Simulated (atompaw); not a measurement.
# Pseudopotential generation for Ru: PAW (atompaw), PBE

Task: generate the file, and judge it by its logarithmic derivatives, its ghosts and its cutoff.

Program: atompaw 4.2.0.5. Reference atom: PBE, scalar-relativistic, spherical and spin-unpolarised. All values are calculated.

**1. The design**

Typed settings, in words:

```
element                 : ruthenium (Ru, Z = 44)
type                    : PAW
frozen core             : [Kr]
valence charge          : 8
reference configuration : 4d7 5s0.5 5p0 (charge +0.5)
partial waves           : 5s (bound): rc 3.00 bohr; 5s channel at 2.5 Ry: rc 2.85 bohr; 5p (bound, empty): rc 3.00 bohr; 5p channel at 0.81 Ry: rc 3.00 bohr; 4d (bound): rc 2.05 bohr; 4d channel at 0.95 Ry: rc 2.05 bohr
local potential         : bessel scheme, radius 2.75 bohr
core correction         : smooth core density matched at 2.65 bohr
augmentation charge     : besselshape compensation charge, radius 2.85 bohr; PAW radius 3.00 bohr; waves and projectors: custom polynom2 7 10 vanderbiltortho
```

**2. Generation**

File Ru.input:

```
Ru 44
GGA-PBE scalarrelativistic loggrid 1500 logderivrange -3 5 201
5 5 4 0 0 0
5 0 0.5
5 1 0
4 2 7
0 0 0
c
c
c
c
v
c
c
c
v
c
v
2
3.00 2.85 2.75 2.65
y
2.5
n
y
0.81
n
y
0.95
n
custom polynom2 7 10 vanderbiltortho besselshape
bessel
3.00
2.85
3.00
3.00
2.05
2.05
PWSCFOUT
UPFDX 0.0125d0 UPFXMIN -7.d0 UPFZMESH 44.d0
END
```

Started as:

```console
atompaw < Ru.input > Ru.log
```

Output in the file Ru (summary file):

```text
 Completed calculations for Ru (AE)

 Exchange-correlation type: GGA, Perdew-Burke-Ernzerhof

 Radial integration grid is logarithmic 
 r0 =   1.9588811E-04 h =   8.6190767E-03   n =      1500 rmax =   8.0000000E+01

 Scalar relativistic calculation

 AEatom converged in  37 iterations
   nz     =  44.00
   delta  =       4.901437697609E-17

 All Electron Orbital energies:         
  n  l      occupancy      energy
  1  0      2.0000000E+00 -1.6126433E+03
  2  0      2.0000000E+00 -2.3208178E+02
  3  0      2.0000000E+00 -4.1080694E+01
  4  0      2.0000000E+00 -5.8727795E+00
  5  0      5.0000000E-01 -5.3338593E-01
  2  1      6.0000000E+00 -2.0787809E+02
  3  1      6.0000000E+00 -3.3126540E+01
  4  1      6.0000000E+00 -3.6724765E+00
  5  1      0.0000000E+00 -2.4812762E-01
  3  2      1.0000000E+01 -2.0329572E+01
  4  2      7.0000000E+00 -6.4090470E-01

 Total energy
   Total                    :    -9061.29482576591727

 ---
 Completed calculations for Ru (SC)

 Exchange-correlation type: GGA, Perdew-Burke-Ernzerhof

 Radial integration grid is logarithmic 
 r0 =   1.9588811E-04 h =   8.6190767E-03   n =      1500 rmax =   8.0000000E+01

 Scalar relativistic calculation

 SCatom converged in   1 iterations
   nz     =  44.00
   delta  =       3.684993683689E-18

 Valence Electron Orbital energies:         
  n  l      occupancy      energy
   5  0      5.0000000E-01 -5.3338593E-01
   5  1      0.0000000E+00 -2.4812761E-01
   4  2      7.0000000E+00 -6.4090470E-01

 Total energy
   Total                    :    -9061.29482576632472
   Valence                  :     -288.92834871770890

 PAW parameters: 
       lmax =            2
         rc =    3.0244073570645660     
        irc =         1120
   rc_shape =    2.8719672825115250     
    rc_vloc =    2.7508195126961756     
    rc_core =    2.6575909832727644     
   Vloc: truncated form - Vps(r)=A.sin(qr)/r for r<rc
   Projector type: improved polynomial pseudization + Vanderbilt ortho.
   Bessel compensation charge shape zeroed at   2.8720E+00

 Number of basis functions     6
 No.   n  nodes  l      Energy         Cp coeff         Occ
  1    5    4    0   -0.5333859E+00  0.6587240E+01  0.5000000E+00
  2  999    5    0    0.2500000E+01  0.1083040E+01  0.0000000E+00
  3    5    3    1   -0.2481276E+00  0.1304944E+03  0.0000000E+00
  4  999    4    1    0.8100000E+00  0.6393271E+01  0.0000000E+00
  5    4    1    2   -0.6409047E+00 -0.5626399E+01  0.7000000E+01
  6  999    2    2    0.9500000E+00 -0.1180221E+02  0.0000000E+00

 Eigenvalues of overlap operator (in the basis of projectors):
    1        4.01771743E-01
    2        9.96924649E-01
    3        2.15559311E+00
    4        1.50935846E+01
    5        2.06758109E+01
    6        5.00576400E+02

 Orbital leakage outside PAW augmentation regions
   orb  is_core?  %out_of_sphere
   1 0    T           0.00
   2 0    T           0.00
   3 0    T           0.00
   4 0    T           0.01
   5 0    F          50.61
   2 1    T           0.00
   3 1    T           0.00
   4 1    T           0.10
   5 1    F          78.82
   3 2    T           0.00
   4 2    F           6.65

 Summary of PAW energies
   Total valence energy     :   -288.92835199625938
   Smooth energy            :     20.79769287417585
   One center               :   -309.72604487043526
   Smooth kinetic           :     16.97920947256768
   Vloc energy              :      4.52568237730496
   Smooth exch-corr         :     -4.28700745841991
   One-center xc            :   -262.31459657704727
```

Run time: 8.9 s. Hardware: 1 thread of Intel Xeon Platinum 8259CL at 2.50GHz, shared host.

All-electron and pseudo partial waves u(r) = r·R(r), from the program's wave files:

| r (bohr) | 5s AE | 5s PS | 5p AE | 5p PS |
| --- | --- | --- | --- | --- |
| 0.115 | -0.1074 | 0.0277 | -0.0500 | 0.0009 |
| 0.231 | 0.1290 | 0.0558 | 0.0984 | 0.0037 |
| 0.346 | 0.1593 | 0.0840 | 0.1062 | 0.0084 |
| 0.462 | 0.0071 | 0.1128 | 0.0139 | 0.0151 |
| 0.577 | -0.1581 | 0.1420 | -0.0899 | 0.0236 |
| 0.692 | -0.2597 | 0.1719 | -0.1639 | 0.0341 |
| 0.808 | -0.2855 | 0.2028 | -0.1985 | 0.0467 |
| 0.923 | -0.2494 | 0.2342 | -0.1973 | 0.0613 |
| 1.038 | -0.1730 | 0.2663 | -0.1697 | 0.0779 |
| 1.154 | -0.0740 | 0.2995 | -0.1243 | 0.0969 |
| 1.269 | 0.0314 | 0.3330 | -0.0695 | 0.1178 |
| 1.385 | 0.1357 | 0.3671 | -0.0099 | 0.1410 |
| 1.500 | 0.2315 | 0.4010 | 0.0498 | 0.1659 |
| 1.615 | 0.3170 | 0.4345 | 0.1077 | 0.1927 |
| 1.731 | 0.3915 | 0.4675 | 0.1628 | 0.2213 |
| 1.846 | 0.4535 | 0.4989 | 0.2133 | 0.2509 |
| 1.962 | 0.5046 | 0.5284 | 0.2599 | 0.2816 |
| 2.077 | 0.5449 | 0.5549 | 0.3014 | 0.3122 |
| 2.192 | 0.5757 | 0.5779 | 0.3385 | 0.3424 |
| 2.308 | 0.5983 | 0.5969 | 0.3715 | 0.3717 |
| 2.423 | 0.6133 | 0.6109 | 0.4000 | 0.3988 |
| 2.538 | 0.6218 | 0.6199 | 0.4246 | 0.4234 |
| 2.654 | 0.6248 | 0.6238 | 0.4458 | 0.4450 |
| 2.769 | 0.6229 | 0.6226 | 0.4633 | 0.4630 |
| 2.885 | 0.6170 | 0.6170 | 0.4778 | 0.4778 |
| 3.000 | 0.6078 | 0.6078 | 0.4894 | 0.4894 |

**3. Does it scatter like the atom?**

Taken from the files of the generation run. The phase is arctan(r·u′/u) with u = r·R, unwrapped, with energies in Ry. A pole is an energy at which the radial function vanishes at the test radius. The pseudo phase is shifted by a multiple of π to meet the all-electron one at the reference energy. Levels narrower than the energy grid can be missing from the poles. The last column is the largest difference on the grid between −1 and +1 Ry.

```tsv
channel	radius (bohr)	reference (Ry)	poles AE	poles PS	window around the reference with phases within 0.05 rad (Ry)	largest difference near zero (rad)
s	3.02	-0.53	0.83	0.83, 4.93	below 3.4	0.001
p	3.02	-0.25	1.80	1.79	below 3.4	0.000
d	3.02	-0.64	-0.47, 3.66	-0.47, 3.79	the whole range	0.001
```

Phases (rad) along the scan:

| E (Ry) | d AE | d PS | p AE | p PS |
| --- | --- | --- | --- | --- |
| -3.00 | 1.373 | 1.373 | 1.366 | 1.360 |
| -2.52 | 1.352 | 1.352 | 1.339 | 1.336 |
| -2.04 | 1.322 | 1.322 | 1.303 | 1.302 |
| -1.56 | 1.270 | 1.270 | 1.250 | 1.249 |
| -1.08 | 1.121 | 1.122 | 1.154 | 1.154 |
| -0.60 | -1.305 | -1.305 | 0.933 | 0.933 |
| -0.12 | -1.774 | -1.774 | 0.157 | 0.157 |
| 0.36 | -1.935 | -1.935 | -1.006 | -1.006 |
| 0.84 | -2.216 | -2.216 | -1.359 | -1.359 |
| 1.32 | -3.131 | -3.128 | -1.494 | -1.494 |
| 1.80 | -4.164 | -4.158 | -1.571 | -1.572 |
| 2.28 | -4.471 | -4.465 | -1.628 | -1.632 |
| 2.76 | -4.596 | -4.589 | -1.683 | -1.693 |
| 3.24 | -4.667 | -4.658 | -1.748 | -1.781 |
| 3.72 | -4.718 | -4.706 | -1.849 | -1.988 |
| 4.20 | -4.762 | -4.745 | -2.073 | -3.259 |
| 4.68 | -4.806 | -4.780 | -2.894 | -4.413 |

**4. Cutoff and ghost test in a Bessel basis**

A separate test, outside the generator: the pseudo-atom's Hamiltonian at the reference potential is diagonalised in spherical Bessel functions j_l(qr) that vanish at 20 bohr, with q² up to the cutoff.

All-electron valence levels (Ry): 5s -0.5334, 5p -0.2481, 4d -0.6409. The lowest levels of each channel (Ry) by cutoff; the last column sums, over occupied levels, occupation times the distance from the level at 400 Ry. A positive value at high cutoff is not a bound level.

| cutoff (Ry) | s #1 | p #1 | d #1 | f #1 | Σ f·Δε (mRy) |
| --- | --- | --- | --- | --- | --- |
| 8 | -0.5329 | -0.2479 | -0.2853 | 0.0321 | 2489.2 |
| 10 | -0.5332 | -0.2479 | -0.4397 | 0.0321 | 1408.4 |
| 12 | -0.5333 | -0.2480 | -0.5493 | 0.0321 | 641.2 |
| 15 | -0.5333 | -0.2481 | -0.6069 | 0.0321 | 238.4 |
| 18 | -0.5333 | -0.2481 | -0.6361 | 0.0321 | 33.8 |
| 21 | -0.5334 | -0.2481 | -0.6401 | 0.0321 | 6.0 |
| 25 | -0.5334 | -0.2481 | -0.6408 | 0.0321 | 1.1 |
| 30 | -0.5334 | -0.2481 | -0.6408 | 0.0321 | 0.8 |
| 35 | -0.5334 | -0.2481 | -0.6408 | 0.0321 | 0.6 |
| 40 | -0.5334 | -0.2481 | -0.6408 | 0.0321 | 0.6 |
| 400 | -0.5334 | -0.2481 | -0.6409 | 0.0321 | 0.0 |

The sum stays within 10 mRy from 21 Ry and within 1 mRy from 30 Ry. The sum leaves out empty levels, which can need more. Ghost test: no level below the all-electron spectrum of its channel (s, p, d, f tested).

**5. What came out**

| quantity | value |
| --- | --- |
| cutoffs for 10 and 1 mRy, occupied levels | 21 Ry and 30 Ry |
| bound ghosts | none found |
| largest phase difference near zero energy, channels read | 0.001 rad |
| lowest eigenvalue of the overlap (Bessel basis) | 0.773 (s) |
| share of valence orbitals outside the PAW sphere | 5s 51 %, 5p 79 %, 4d 7 % |
| UPF file | written |

What this shows: By its cutoff, 21 Ry for the looser tolerance, it is soft on the atom at that tolerance. The slowest occupied level is 4d: taken alone it needs 21 Ry to come within 1 mRy, against 6 Ry or less for 5s. It is free of bound ghosts as far as tested. Near zero energy the phases of the channels with partial waves agree within 0.001 rad.
